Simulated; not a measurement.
# YAl3: from a guess to a relaxed structure, part 4 of 4

Where does this trial cell of YAl3 go when cell and atoms are let free?

DFT PBE, scalar-relativistic, plane waves, PAW. Earlier steps stand in the parts before.

### Step 5. Changing settings: xc_grid 3, xc revpbe, ecutwfc left out

File input.yaml:

```yaml
crystal:
  lattice:
    - [3.2863611063, 0.0, 0.0]
    - [-1.6431805532, 2.8460722041, 0.0]
    - [0.0, 0.0, 9.0515083705]
  atoms:
    - { symbol: "Y", position: [0.0, 0.0, 0.0] }
    - { symbol: Al, position: [0.3333333333, 0.6666666667, 0.275876215] }
    - { symbol: Al, position: [0.0, 0.0, 0.5] }
    - { symbol: Al, position: [0.3333333333, 0.6666666667, 0.724123785] }
basis:
  xc_grid: 3
kpoints:
  mp_grid: { grid: [18, 18, 6] }
hamiltonian:
  xc: revpbe
scf:
  occupations: { method: gaussian, width: 0.1 }
output:
  forces: true
  eigenvalues: true
  stress: true
```

Started as:

```sh
> dft run input.yaml --threads 1 --pin off --max-ram 2560MiB --backend cpu --events-out ev --progress --plain --runs-dir out
```

Output (excerpt; [...] marks lines left out):

```text
Warning: RAYON_NUM_THREADS=1 ignored (pool sized by the plan → 1); use --threads N
[...]
Pseudopotentials: kind: paw
Pseudopotential: Y, paw, valence charge 11, recommended cutoff 420 eV (normal), Y.paw
Pseudopotential: Al, paw, valence charge 3, recommended cutoff 420 eV (normal), Al.paw
Functional definition: revPBE
[...]
Crystal: 4 atoms, lattice volume = 84.661 Å³
[...]
  atom   4  Al     0.00000000     0.00000000    -0.00247229
[...]
--- Stress (GPa, compression-positive) ---
        0.936520       0.000000       0.000000
        0.000000       0.936520       0.000000
        0.000000       0.000000       1.239832
  P = ⅓ Tr σ = 1.0376 GPa (10.376 kbar)
--- Band table (eV; the first three rows and the last of 148) ---
  k-point 0: bands = ["-34.1105", "-14.2740", "-13.6522", "-13.6522", "-1.4440", "0.6939", "2.4823", "6.4677", "6.6817", "10.3800", "10.3800", "11.3068", "12.5820", "12.5820"]
[...]
```

It took 27 s on 1 thread of Arm Neoverse N1, shared host; peak memory 0.5 GiB.

| run | ending | energy change | pressure (GPa) | gap (eV) | force (eV/Å) | cycles | time |
| --- | --- | --- | --- | --- | --- | --- | --- |
| step 4 | converged | - | 0.0 | 0.00 | 0.00 | - | 4.1 min |
| variant | converged | not comparable | 1.0 | 0.00 | 0.00 | 8 | 27 s |

After a change of functional the difference of the totals has no physical meaning; the pressure goes from 0.0 to 1.0 GPa. The numerical grids changed too.

### Step 6. Results

What follows sums up all 4 parts. Changes of volume or cell count from the first structure of part 1.

```
                              quantity                                                                       value
symmetry at the end (tolerance 0.05 Å)                                                 space group P-6m2 (No. 187)
                     conventional cell  a = 3.286 Å, b = 3.286 Å, c = 9.052 Å, α = 90.00°, β = 90.00°, γ = 120.00°
                                volume                                                               21.17 Å³/atom
              energy over the elements                                                               +0.02 eV/atom
                       gap on the mesh                                                                none (metal)
```

The space group P-6m2 (No. 187) is kept, and the volume per atom grows by 1.7 % from the first guess. The formation energy of this structure is too near zero to say whether it is bound against the elements. No finished test with a distortion of lower symmetry is shown, so the end may be a saddle point.
